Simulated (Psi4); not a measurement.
**BSiH3ClO (SMILES [SiH3]O[B]Cl): UCCSD(T)/cc-pVDZ**

Aim: the vertical ionisation energy of BSiH3ClO at UCCSD(T)/cc-pVDZ, from 2 runs. 

Program for the calculation: Psi4 1.11.

### Step 1. The molecule

BSiH3ClO has 7 atoms, charge 0, and is taken as a doublet. SMILES: `[SiH3]O[B]Cl`. Geometry: relaxed at PBE0-D4/def2-TZVP. This is one conformer, not always the lowest.

Bond lengths: Si1–O2 1.667 Å, O2–B3 1.324 Å, B3–Cl4 1.747 Å, Si1–H5 1.480 Å, Si1–H6 1.482 Å, Si1–H7 1.480 Å. Angles: Si1–O2–B3 133.9°, O2–B3–Cl4 123.5°, O2–Si1–H5 107.1°, O2–Si1–H6 109.9°, O2–Si1–H7 107.2°, H5–Si1–H6 110.9°, H5–Si1–H7 110.6°, H6–Si1–H7 110.9°.

### Step 2. The energy at UCCSD(T)/cc-pVDZ

Input file bclh3osi.xyz:

```xyz
7
BClH3OSi
Si    -0.573000     0.775400     0.374800
O      0.044900    -0.648400    -0.233600
B      1.256200    -1.042100    -0.596600
Cl     1.605000    -2.636800    -1.219100
H     -1.201300     0.456800     1.676100
H      0.515600     1.766600     0.541200
H     -1.586300     1.260400    -0.588400
```

Input file bclh3osi_ase.py:

```python
import numpy as np
from ase.calculators.psi4 import Psi4
from ase.io import read

a = read('bclh3osi.xyz')
calc = Psi4(atoms=a, method='ccsd(t)', basis='cc-pVDZ', memory='2200MB', num_threads=1, charge=0, multiplicity=2, label='bclh3osi', reference='uhf')
calc.psi4.set_options({'puream': True, 'e_convergence': 1e-09, 'd_convergence': 1e-08, 'scf_type': 'pk', 'num_frozen_docc': 12, 'maxiter': 100})
a.calc = calc

print(f'energy: {a.get_potential_energy():.6f} eV')
```

On the command line:

```
$ python bclh3osi_ase.py
```

bclh3osi.dat:

```text
[...]
  Running in c1 symmetry.
[...]
  Nuclear repulsion =  174.532067006571907
[...]
  Multiplicity = 2
[...]
  Nalpha       = 24
  Nbeta        = 23
[...]
    Number of basis functions: 79
[...]
   @UHF iter   1:  -849.71243406352869   -7.20464e-01   5.10333e-03 ADIIS/DIIS
[...]
   @UHF iter  14:  -849.80098784241659   -2.72848e-12   4.83363e-09 DIIS
[...]
   @S^2 Observed:                7.543569332E-01
[...]
    Orbital Energies [Eh]
    ---------------------
    Alpha Occupied:
       1A   -104.827577     2A    -68.836478     3A    -20.598036
       4A    -10.556477     5A     -8.025122     6A     -8.020767
       7A     -8.020598     8A     -7.712227     9A     -6.181323
      10A     -4.288764    11A     -4.287023    12A     -4.286914
      13A     -1.400560    14A     -1.114030    15A     -0.821190
      16A     -0.686296    17A     -0.632503    18A     -0.605932
      19A     -0.602567    20A     -0.497987    21A     -0.495261
      22A     -0.474643    23A     -0.464401    24A     -0.346341
    Alpha Virtual:
      25A      0.116480    26A      0.133685    27A      0.184597
[...]
  @UHF Final Energy:  -849.80098784241659
   => Energetics <=
    Nuclear Repulsion Energy =            174.5320670065719071
    One-Electron Energy =               -1521.6021161003509405
    Two-Electron Energy =                 497.2690612513624160
    Total Energy =                       -849.8009878424165890
  UHF NO Occupations:
  HONO-2 :   22  A 1.9993009
  HONO-1 :   23  A 1.9988536
[...]
 Multipole Moments:
 ------------------------------------------------------------------------------------
     Multipole            Electronic (a.u.)      Nuclear  (a.u.)        Total (a.u.)
 ------------------------------------------------------------------------------------
 L = 1.  Multiply by 2.5417464519 to convert [e a0] to [Debye]
 Dipole X            :          4.9831595           -5.3556156           -0.3724562
 Dipole Y            :         -6.8201600            7.6142246            0.7940646
 Dipole Z            :         -3.2993826            3.6447657            0.3453830
 Magnitude           :                                                    0.9426301
[...]
      * MP2 total energy                      = -850.276309792255688
[...]
      * CCSD total energy                     = -850.316635985486300
[...]
      * CCSD(T) total energy                     = -850.329699249239184
```

The script printed:

```text
energy: -23138.649694 eV
```

Run time: 52 s. Hardware: 1 thread of Intel Xeon 6975P-C (Granite Rapids), shared host; peak memory 0.46 GiB.

### Step 3. The singlet cation

Input file bclh3osi.py:

```python
import psi4

psi4.set_memory(2200000000)
psi4.set_num_threads(1)
psi4.set_output_file('output.dat', False)

molecule = psi4.geometry("""
1 1
Si
O 1 1.667081
B 2 1.324393 1 133.86115
Cl 3 1.747065 2 123.47715 1 -179.8049
H 1 1.479746 2 107.12332 3 -121.62942
H 1 1.481626 5 110.93089 2 -119.91879
H 1 1.479782 5 110.62371 6 -123.52434
symmetry c1
no_reorient
no_com
""")

psi4.set_options({
    'puream': True,
    'e_convergence': 1e-09,
    'd_convergence': 1e-08,
    'scf_type': 'pk',
    'num_frozen_docc': 12,
})

E = psi4.energy("ccsd(t)/cc-pVDZ")
print(f'total energy {E:.8f} hartree = {E * 27.211386:.5f} eV')
for k, v in sorted(psi4.core.scalar_variables().items()):
    print(f'{k:45s} {v:18.10f}')
```

On the command line:

```
$ python bclh3osi.py
```

output.dat:

```text
[...]
  Running in c1 symmetry.
[...]
  Nuclear repulsion =  174.532044236239756
[...]
  Multiplicity = 1
[...]
  Nalpha       = 23
  Nbeta        = 23
[...]
    Number of basis functions: 79
[...]
   @RHF iter   1:  -849.37646630129962   -3.84497e-01   5.64415e-03 ADIIS/DIIS
[...]
   @RHF iter  13:  -849.49830587712768   -3.18323e-12   3.74520e-09 DIIS
[...]
    Orbital Energies [Eh]
    ---------------------
    Doubly Occupied:
       1A   -105.108907     2A    -69.006372     3A    -20.873413
       4A    -10.833384     5A     -8.300523     6A     -8.297117
       7A     -8.297032     8A     -8.064721     9A     -6.353656
      10A     -4.461724    11A     -4.458505    12A     -4.458230
      13A     -1.658902    14A     -1.368463    15A     -1.061889
      16A     -0.887914    17A     -0.863011    18A     -0.857697
      19A     -0.812658    20A     -0.723160    21A     -0.716001
      22A     -0.661775    23A     -0.649976
[...]
  @RHF Final Energy:  -849.49830587712768
   => Energetics <=
    Nuclear Repulsion Energy =            174.5320442362397557
    One-Electron Energy =               -1510.5106413687478835
    Two-Electron Energy =                 486.4802912553805072
    Total Energy =                       -849.4983058771276774
[...]
 Multipole Moments:
 ------------------------------------------------------------------------------------
     Multipole            Electronic (a.u.)      Nuclear  (a.u.)        Total (a.u.)
 ------------------------------------------------------------------------------------
 L = 1.  Multiply by 2.5417464519 to convert [e a0] to [Debye]
 Dipole X            :         -0.0036797            0.0066740            0.0029944
 Dipole Y            :         -2.9013025            1.8827956           -1.0185069
 Dipole Z            :          9.5489286           -9.8182696           -0.2693410
 Magnitude           :                                                    1.0535226
[...]
      * MP2 total energy                      = -849.984905681819441
[...]
      * CCSD total energy                     = -850.021799265270147
[...]
      * CCSD(T) total energy                  = -850.038475126675849
```

The script printed:

```text
total energy -850.03847513 hartree = -23130.72506 eV
(T) CORRECTION ENERGY                              -0.0166758614
CC D1 DIAGNOSTIC                                    0.0717783326
CC D2 DIAGNOSTIC                                    0.1571576132
CC NEW D1 DIAGNOSTIC                                0.0717783326
CC T1 DIAGNOSTIC                                    0.0206276959
CCSD CORRELATION ENERGY                            -0.5234933881
CCSD DOUBLES ENERGY                                -0.5234933881
CCSD ITERATIONS                                    20.0000000000
CCSD OPPOSITE-SPIN CORRELATION ENERGY              -0.4154885096
CCSD SAME-SPIN CORRELATION ENERGY                  -0.1080048786
CCSD SINGLES ENERGY                                 0.0000000000
CCSD TOTAL ENERGY                                -850.0217992653
CCSD(T) CORRELATION ENERGY                         -0.5401692496
CCSD(T) TOTAL ENERGY                             -850.0384751267
CURRENT CORRELATION ENERGY                         -0.5401692496
CURRENT ENERGY                                   -850.0384751267
CURRENT REFERENCE ENERGY                         -849.4983058771
DD SOLVATION ENERGY                                 0.0000000000
HF KINETIC ENERGY                                 849.2996852486
HF POTENTIAL ENERGY                             -1698.7979911257
HF TOTAL ENERGY                                  -849.4983058771
HF VIRIAL RATIO                                     2.0002338640
MP2 CORRELATION ENERGY                             -0.4865998047
MP2 DOUBLES ENERGY                                 -0.4865998047
MP2 OPPOSITE-SPIN CORRELATION ENERGY               -0.3677320399
MP2 SAME-SPIN CORRELATION ENERGY                   -0.1188677648
MP2 SINGLES ENERGY                                 -0.0000000000
MP2 TOTAL ENERGY                                 -849.9849056818
NUCLEAR REPULSION ENERGY                          174.5320442362
ONE-ELECTRON ENERGY                             -1510.5106413687
PCM POLARIZATION ENERGY                             0.0000000000
PE ENERGY                                           0.0000000000
SCF ITERATION ENERGY                             -849.4983058771
SCF ITERATIONS                                     13.0000000000
SCF TOTAL ENERGY                                 -849.4983058771
TWO-ELECTRON ENERGY                               486.4802912554
```

It took 26 s on 1 thread of Intel Xeon 6975P-C (Granite Rapids), shared host; peak memory 0.44 GiB.

### Step 4. Results

At UCCSD(T)/cc-pVDZ, 12 core orbitals frozen:

```
                                                                    quantity          value
                                              doublet BSiH3ClO: total energy  -850.32970 Eh
doublet BSiH3ClO: HOMO energy (Hartree–Fock orbitals) (highest over α and β)       -9.42 eV
 doublet BSiH3ClO: LUMO energy (Hartree–Fock orbitals) (lowest over α and β)        2.56 eV
              doublet BSiH3ClO: correlation energy (12 core orbitals frozen)     -528.7 mEh
                                            doublet BSiH3ClO: (T) correction     -13.06 mEh
                         doublet BSiH3ClO: ⟨S²⟩ of the reference determinant          0.754
                                             doublet BSiH3ClO: T1 diagnostic          0.021
                                                singlet cation: total energy  -850.03848 Eh
                         singlet cation: HOMO energy (Hartree–Fock orbitals)      -17.69 eV
                         singlet cation: LUMO energy (Hartree–Fock orbitals)       -6.93 eV
                       singlet cation: HOMO–LUMO gap (Hartree–Fock orbitals)       10.76 eV
                singlet cation: correlation energy (12 core orbitals frozen)     -540.2 mEh
                                              singlet cation: (T) correction     -16.68 mEh
                                               singlet cation: T1 diagnostic          0.021
                          vertical ionisation energy (to the singlet cation)       7.925 eV
```

Removing an electron at fixed nuclei costs 7.92 eV (183 kcal/mol). Only the singlet of the ionised species was computed; a triplet could lie lower. The triples (doublet BSiH3ClO) make up 2.5 % of the correlation energy. The T1 diagnostic (singlet cation) of 0.021 is above the customary mark for such species, so a single reference may not serve. The triples (singlet cation) make up 3.1 % of the correlation energy.
